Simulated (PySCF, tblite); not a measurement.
# C4H7N2O2PSi: geometry, infrared bands and NMR shifts

Aim: predict the infrared bands and NMR shifts of C4H7N2O2PSi (`COC(=O)c1pcnn1[SiH3]`).

Programs: tblite 0.8.0 and PySCF 2.14.0, with density-fitted response routines of our own. Each step states its level of theory. These are calculated values for one molecule in the gas phase, unless marked as measured. Atoms count from 0, in the outputs and in this text.

### 1 Starting geometry

17 atoms, charge 0, multiplicity 1; geometry from: force field or distance geometry start.

Bonds of the start (Å): C0–O1 1.44, O1–C2 1.36, C2–O3 1.21, C2–C4 1.46, C4–P5 1.90, P5–C6 1.81, C6–N7 1.33, N7–N8 1.37, N8–Si9 1.79, N8–C4 1.39, C0–H10 1.09, C0–H11 1.09, C0–H12 1.09, C6–H13 1.08, Si9–H14 1.49, Si9–H15 1.50, Si9–H16 1.49.

### 2 Geometry optimisation with GFN2-xTB

The job: settings as JSON, then the geometry in Å.

```
{"job": {"kind": "relax", "xc": "GFN2-xTB", "basis": "xTB"}, "charge": 0, "multiplicity": 1}
C      3.298100     0.047200    -0.084100
O      2.012400     0.694700    -0.198300
C      0.958300    -0.138700     0.009100
O      1.058600    -1.321800     0.242600
C     -0.304100     0.588300    -0.110300
P     -0.377300     2.441500    -0.503100
C     -2.160500     2.152600    -0.405000
N     -2.622100     0.932000    -0.133300
N     -1.575700     0.054500     0.021500
Si    -1.980700    -1.654300     0.388300
H      3.425200    -0.366100     0.918600
H      3.386300    -0.733500    -0.842100
H      4.057800     0.804900    -0.246200
H     -2.869300     2.950000    -0.554800
H     -1.458700    -2.532300    -0.691500
H     -1.406400    -2.042600     1.715200
H     -3.448900    -1.864400     0.463400
```

Run with:

```console
> OMP_NUM_THREADS=1 python probes_run.py task.json out
```

The driver reads the jobs from task.json and runs them one after another.

Log:

```text
step      E/eV     max force
  0    -826.24858    4.003
  1    -826.62574    2.112
  2    -826.72199    1.383
  3    -826.75792    0.682
  4    -826.78912    0.456
  5    -826.82571    0.856
  6    -826.84978    0.582
  7    -826.87339    0.413
  8    -826.89383    0.397
  9    -826.91166    0.372
 10    -826.92234    0.414
 11    -826.92976    0.300
 12    -826.93512    0.185
 13    -826.93928    0.173
 14    -826.94213    0.139
 15    -826.94438    0.127
 16    -826.94661    0.184
 17    -826.94885    0.167
 18    -826.95100    0.114
 19    -826.95326    0.134
 20    -826.95599    0.154
 21    -826.95928    0.199
 22    -826.96245    0.171
 23    -826.96489    0.115
 24    -826.96681    0.107
 25    -826.96890    0.150
 26    -826.97171    0.179
 27    -826.97503    0.165
 28    -826.97826    0.129
 29    -826.98137    0.153
 30    -826.98491    0.179
 31    -826.98882    0.177
 32    -826.99215    0.137
 33    -826.99427    0.085
 34    -826.99559    0.075
 35    -826.99678    0.070
 36    -826.99783    0.068
 37    -826.99850    0.061
 38    -826.99888    0.043
 39    -826.99916    0.040
 40    -826.99940    0.043
 41    -826.99959    0.037
 42    -826.99972    0.030
 43    -826.99980    0.024
 44    -826.99986    0.018
 45    -826.99992    0.016
 46    -826.99995    0.010
 47    -826.99996    0.009
```

The steps of the relaxation: (not every step is listed)

| step | energy from step 0 (eV) | largest force (eV/Å) |
| --- | --- | --- |
| 0 | 0.0000 | 4.0031 |
| 1 | -0.3772 | 2.1120 |
| 2 | -0.4734 | 1.3826 |
| 3 | -0.5093 | 0.6820 |
| 4 | -0.5405 | 0.4560 |
| 5 | -0.5771 | 0.8556 |
| 6 | -0.6012 | 0.5820 |
| 7 | -0.6248 | 0.4134 |
| 8 | -0.6453 | 0.3974 |
| 11 | -0.6812 | 0.3002 |
| 14 | -0.6936 | 0.1386 |
| 17 | -0.7003 | 0.1675 |
| 20 | -0.7074 | 0.1536 |
| 23 | -0.7163 | 0.1153 |
| 26 | -0.7231 | 0.1793 |
| 29 | -0.7328 | 0.1528 |
| 32 | -0.7436 | 0.1369 |
| 35 | -0.7482 | 0.0705 |
| 38 | -0.7503 | 0.0431 |
| 41 | -0.7510 | 0.0371 |
| 42 | -0.7511 | 0.0301 |
| 43 | -0.7512 | 0.0244 |
| 44 | -0.7513 | 0.0177 |
| 45 | -0.7513 | 0.0163 |
| 46 | -0.7514 | 0.0102 |
| 47 | -0.7514 | 0.0086 |

Distances of close pairs at the start and the end, largest changes first:

| bond | before (Å) | after (Å) | change (Å) |
| --- | --- | --- | --- |
| C4–P5 | 1.896 | 1.734 | -0.162 |
| N7–N8 | 1.374 | 1.310 | -0.064 |
| P5–C6 | 1.809 | 1.763 | -0.046 |
| Si9–H15 | 1.497 | 1.455 | -0.043 |
| O1–C2 | 1.360 | 1.328 | -0.032 |
| Si9–H14 | 1.486 | 1.455 | -0.032 |
| C4–N8 | 1.385 | 1.355 | -0.030 |
| C6–N7 | 1.333 | 1.307 | -0.026 |

The final coordinates are the input of the step that follows.

### 3 Harmonic vibrations with GFN2-xTB

The job: settings as JSON, then the geometry in Å.

```
{"job": {"kind": "ir", "xc": "GFN2-xTB", "basis": "xTB"}, "charge": 0, "multiplicity": 1}
C      3.185437    -0.101474    -0.049236
O      1.983601     0.645456    -0.178849
C      0.851129    -0.027313    -0.013612
O      0.795481    -1.222550     0.237029
C     -0.335681     0.769250    -0.153796
P     -0.529349     2.456969    -0.500666
C     -2.254340     2.111211    -0.391373
N     -2.571620     0.870887    -0.126504
N     -1.510795     0.114170     0.008311
Si    -1.644322    -1.627056     0.375237
H      3.251879    -0.543419     0.947120
H      3.217115    -0.900693    -0.792670
H      3.996665     0.603623    -0.210172
H     -3.047772     2.826137    -0.522792
H     -1.170065    -2.387994    -0.770079
H     -1.115546    -1.869634     1.708413
H     -3.108814    -1.705540     0.423728
```

Log:

```text
mode    cm-1     km/mol
  1      62.7      0.09
  2      85.7      1.23
  3      97.1     11.34
  4     100.7      0.44
  5     125.4      1.45
  6     201.0     33.89
  7     222.3      2.23
  8     285.6     37.71
  9     351.8      0.74
 10     365.6      2.76
 11     419.4     15.15
 12     447.6      4.64
 13     468.8     29.17
 14     576.0     57.65
 15     594.3     24.39
 16     608.7     75.23
 17     670.2     34.87
 18     704.4     34.78
 19     735.7    178.58
 20     792.4     64.53
 21     806.2      3.47
 22     821.2      2.67
 23     843.3    301.86
 24     871.8    121.43
 25     941.2     29.38
 26    1013.1     31.59
 27    1120.7      1.50
 28    1133.0     61.98
 29    1151.5     25.65
 30    1184.7    249.91
 31    1275.1    160.49
 32    1307.7      6.47
 33    1357.8    336.51
 34    1388.7     65.13
 35    1417.6     23.02
 36    1440.1      9.81
 37    1458.3      2.82
 38    1666.2    470.59
 39    2248.4    298.65
 40    2330.8     70.99
 41    2348.4    352.14
 42    2977.5     12.42
 43    2988.4     14.22
 44    3048.7      5.11
 45    3116.2      6.42
```

Which atoms move in the most intense modes:

| cm⁻¹ | km/mol | atoms |
| --- | --- | --- |
| 736 | 178.6 | H15 35 %, H14 35 %, H16 21 % |
| 843 | 301.9 | H16 30 %, H15 27 %, H14 27 % |
| 1185 | 249.9 | O1 31 %, C2 19 %, H13 11 %, C4 11 % |
| 1275 | 160.5 | C4 38 %, N8 37 %, N7 14 % |
| 1358 | 336.5 | C4 53 %, C2 26 % |
| 1666 | 470.6 | C2 64 %, O3 32 % |
| 2248 | 298.6 | H16 91 % |
| 2348 | 352.1 | H14 48 %, H15 47 % |

### 4 Chemical shifts: PBE0/pcSseg-1

Settings changed since step 3:

```diff
@@ -1,2 +1,2 @@
-{"job": {"kind": "ir", "xc": "GFN2-xTB", "basis": "xTB"}, "charge": 0, "multiplicity": 1}
+{"job": {"kind": "nmr", "xc": "PBE0", "basis": "pcSseg-1"}, "charge": 0, "multiplicity": 1}
 C      3.185437    -0.101474    -0.049236
```

Level: GIAO PBE0/pcSseg-1 NMR shielding, non-relativistic, gas phase.

Log:

```text
coarse grid: 16232 points
cycle   1  E = -1046.4388539911  dE =  1.951e+00  |g| = 8.558e-01  |ddm| = 4.151e+00
cycle   2  E = -1046.1111115258  dE =  3.277e-01  |g| = 1.570e+00  |ddm| = 1.804e+00
cycle   3  E = -1046.5616676625  dE = -4.506e-01  |g| = 2.507e-01  |ddm| = 1.367e+00
cycle   4  E = -1046.5722655777  dE = -1.060e-02  |g| = 1.008e-01  |ddm| = 2.460e-01
cycle   5  E = -1046.5739459055  dE = -1.680e-03  |g| = 2.006e-02  |ddm| = 6.610e-02
cycle   6  E = -1046.5740033435  dE = -5.744e-05  |g| = 1.186e-02  |ddm| = 2.997e-02
cycle   7  E = -1046.5740376236  dE = -3.428e-05  |g| = 2.929e-03  |ddm| = 1.431e-02
cycle   8  E = -1046.5740396539  dE = -2.030e-06  |g| = 7.183e-04  |ddm| = 3.135e-03
final grid: 150688 points
cycle   9  E = -1046.6504394540  dE = -1.891e-05  |g| = 1.348e-02  |ddm| = 3.075e-02
cycle  10  E = -1046.6503732458  dE =  6.621e-05  |g| = 2.223e-02  |ddm| = 2.765e-02
cycle  11  E = -1046.6504737680  dE = -1.005e-04  |g| = 2.595e-03  |ddm| = 1.989e-02
cycle  12  E = -1046.6504753166  dE = -1.549e-06  |g| = 5.093e-04  |ddm| = 2.533e-03
cycle  13  E = -1046.6504753672  dE = -5.061e-08  |g| = 1.522e-04  |ddm| = 5.371e-04
cycle  14  E = -1046.6504753723  dE = -5.114e-09  |g| = 5.621e-05  |ddm| = 1.658e-04
cycle  15  E = -1046.6504753729  dE = -5.748e-10  |g| = 2.880e-05  |ddm| = 6.996e-05
converged SCF energy = -1046.6504753729

GIAO shielding tensors (ppm)
atom      isotropic    diamagn.    paramagn.     s11        s22        s33       span
  0 C      132.105     242.762    -110.657    102.985    114.833    178.496     75.511
  1 O      155.513     399.513    -244.000    -11.659    238.582    239.616    251.275
  2 C       11.473     254.422    -242.948    -73.704     34.122     74.002    147.706
  3 O      -58.078     408.809    -466.887   -285.339   -176.385    287.491    572.830
  4 C       14.852     260.604    -245.752   -103.268     36.377    111.447    214.714
  5 P      166.494     968.626    -802.131    -43.559     67.879    475.163    518.722
  6 C       13.909     264.048    -250.139   -108.789     30.489    120.027    228.815
  7 N     -138.023     319.934    -457.957   -452.765   -124.840    163.535    616.299
  8 N        0.142     332.249    -332.107    -95.553    -34.124    130.103    225.656
  9 Si     399.989     880.070    -480.080    370.566    373.605    455.797     85.231
 10 H       27.427      28.408      -0.982     23.574     25.337     33.368      9.794
 11 H       27.436      28.399      -0.963     23.586     25.328     33.393      9.807
 12 H       27.593      26.979       0.614     23.392     26.129     33.258      9.866
 13 H       22.602      29.867      -7.265     20.456     20.573     26.778      6.322
 14 H       26.304      30.248      -3.944     21.985     26.228     30.701      8.716
 15 H       26.306      30.249      -3.942     21.987     26.229     30.703      8.716
 16 H       26.303      29.357      -3.054     21.407     26.031     31.470     10.063
```

Run time: 49 s. Hardware: 1 thread of Arm Neoverse V1, shared host; peak memory 0.97 GiB.

Shifts follow as δ = σ(reference) − σ, with reference shieldings (ppm) from runs at the same level and on the same kind of geometry: 1H TMS 31.72, 13C TMS 186.9, 29Si TMS 349.2, 15N NH3 267.7, 17O H2O 336.1, 31P H3PO4 318.4. The references are single molecules in the gas phase, so shifts against H2O, NH3 or PH3 are not on the usual liquid scales. Atoms listed in one row are averaged.

| atoms | environment | σ (ppm) | δ (ppm) | δ scaled to CDCl3 |
| --- | --- | --- | --- | --- |
| C2 | ester carbonyl carbon | 11.5 | 175.5 | 169.3 |
| C6 | aromatic CH next to a ring nitrogen | 13.9 | 173.0 | 166.9 |
| C4 | substituted aromatic carbon next to a ring nitrogen | 14.9 | 172.1 | 166.0 |
| C0 | methyl carbon bonded to O | 132.1 | 54.8 | 51.6 |
| H13 | hydrogen on an aromatic CH next to a ring nitrogen | 22.60 | 9.11 | 8.70 |
| H14, H15, H16 | hydrogen on a silicon bonded to N | 26.30 | 5.41 | – |
| H10, H11, H12 | hydrogen on a methyl carbon bonded to O | 27.49 | 4.23 | 4.09 |
| O3 | ester carbonyl oxygen | -58.1 | 394.2 | – |
| O1 | ester alkoxy oxygen | 155.5 | 180.6 | – |
| P5 | phosphorus bonded to 2 C, in a 5-membered ring | 166.5 | 151.9 | – |
| N7 | pyridine-type nitrogen of an azole | -138.0 | 405.8 | – |
| N8 | pyrrole-type ring nitrogen | 0.1 | 267.6 | – |
| Si9 | silicon bonded to N, 3 H | 400.0 | -50.8 | – |

The scaled column applies a straight-line fit of computed shieldings to shifts measured in CDCl3 (root-mean-square error 0.16 ppm for H, 1.9 ppm for C).

Charges from the same density, by scheme (e):

| atoms | Mulliken | IAO | Hirshfeld | ESP fit |
| --- | --- | --- | --- | --- |
| C0 | -0.02 | -0.21 | -0.03 | -0.29 |
| O1 | -0.46 | -0.31 | -0.09 | -0.22 |
| C2 | 0.56 | 0.51 | 0.20 | 0.74 |
| O3 | -0.48 | -0.47 | -0.21 | -0.53 |
| C4 | -0.12 | -0.23 | -0.06 | -0.31 |
| P5 | 0.41 | 0.30 | 0.06 | -0.14 |
| C6 | -0.19 | -0.28 | -0.07 | 0.25 |
| N7 | -0.13 | -0.18 | -0.10 | -0.56 |
| N8 | -0.52 | -0.18 | -0.03 | 0.33 |
| Si9 | 0.71 | 0.76 | 0.34 | 0.55 |

Mayer bond orders: C0–O1 0.86, O1–C2 1.13, C2–O3 1.74, C2–C4 1.04, C4–P5 1.32, P5–C6 1.23, C6–N7 1.54, N7–N8 1.23, N8–Si9 0.71, N8–C4 1.10.

Ring of atoms C4, P5, C6, N7, N8: NICS(0) -11.5, NICS(1) -12.7, NICS(1)zz -30.2 ppm.

### 5 Outcome

| quantity | value |
| --- | --- |
| strongest single infrared mode (GFN2-xTB) | 1666 cm⁻¹, 471 km/mol |
| zero-point energy (GFN2-xTB) | 68.9 kcal/mol |
| 13C shifts against TMS (PBE0/pcSseg-1) | 175.5, 173.0, 172.1, 54.8 ppm |
| 1H shifts against TMS (PBE0/pcSseg-1) | 9.11, 5.41, 4.23 ppm |
| 17O shifts against H2O (PBE0/pcSseg-1) | 394.2, 180.6 ppm |
| 31P shifts against H3PO4 (PBE0/pcSseg-1) | 151.9 ppm |
| 15N shifts against NH3 (PBE0/pcSseg-1) | 405.8, 267.6 ppm |
| 29Si shifts against TMS (PBE0/pcSseg-1) | -50.8 ppm |

What this shows: Over 47 steps the energy fell by 0.751 eV; of the bonded pairs, C4–P5 changed most, 1.896 to 1.734 Å. All 45 modes are real, so the xTB geometry is a minimum. The strongest single mode, at 1666 cm⁻¹, moves mainly C2 and O3. GFN2-xTB is a fitted tight-binding method: band positions and strengths are rough. Its intensities can rank the bands wrongly. The most deshielded carbon is C2 (ester carbonyl carbon), at 175.5 ppm: it is a carbonyl in resonance with an O or N lone pair, the region of acids, esters and amides. At PBE0/pcSseg-1: Shielding is most anisotropic at N7 (span 616 ppm, paramagnetic term -458 ppm). NICS(1)zz of -30 ppm above the planar ring from C4 marks a diatropic (aromatic) ring current.
